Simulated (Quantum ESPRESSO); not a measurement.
Runs of Quantum ESPRESSO 7.5 on MoSe. Symmetry: Pm-3m, No. 221, cubic system. Conventional cell: a = 3.500 Å, b = 3.500 Å, c = 3.500 Å, α = 90.00°, β = 90.00°, γ = 90.00°. Mo (site symmetry m-3m) is surrounded by 8 Se at 3.03 Å. Se (site symmetry m-3m) has 8 Mo at 3.03 Å as nearest neighbours. The cell was built by a generator and needn't be a form met in nature.

```csv
level,U,mixing beta,gap on the mesh (eV),pressure (GPa)
LDA,-,0.5,none,-32.2
LDA+U,Mo d U = 8 eV,0.3,none,-29.7
LDA+U,Mo d U = 1 eV,0.3,none,-32.2
LDA+U,Mo d U = 6 eV,0.3,none,-26.0
LDA+U,Mo d U = 2 eV,0.3,none,-32.0
LDA+U,Mo d U = 5 eV,0.3,(a),-15.2
LDA+U,Mo d U = 3 eV,0.3,none,(b)
LDA+U,Mo d U = 4 eV,0.3,0.89,-17.7
```

Alike in all rows: task single point; potentials or basis SSSP 1.3 efficiency PBE; no spin polarisation; cell as given; k mesh 8 × 8 × 8; cutoff (eV) 816; smearing fermi-dirac 0.05 eV.

Task: Estimate the missing entries.

Result: (a) 0.86; (b) -23.9.

Caveats: the potentials were made for another functional, which shifts forces and pressure; U without spin polarisation on a metal has little footing (some runs); the pressure on the cell as given is tens of GPa (some runs).

A k mesh can miss the band edges, and the runs leave out spin-orbit coupling on Mo, Se.

A gap of «none» marks a metal or a gap under the smearing width.

Wall times with 2 atoms in the input: LDA single point, 17 s; LDA+U single point (7 runs), 26 to 96 s each. They ran on one thread of Arm Neoverse V2. Launch command of the longest: `OMP_NUM_THREADS=1 pw.x -in pw.in > pw.out`. The times give a sense of scale, and aren't a controlled comparison. The hosts were shared, so the times are rough.
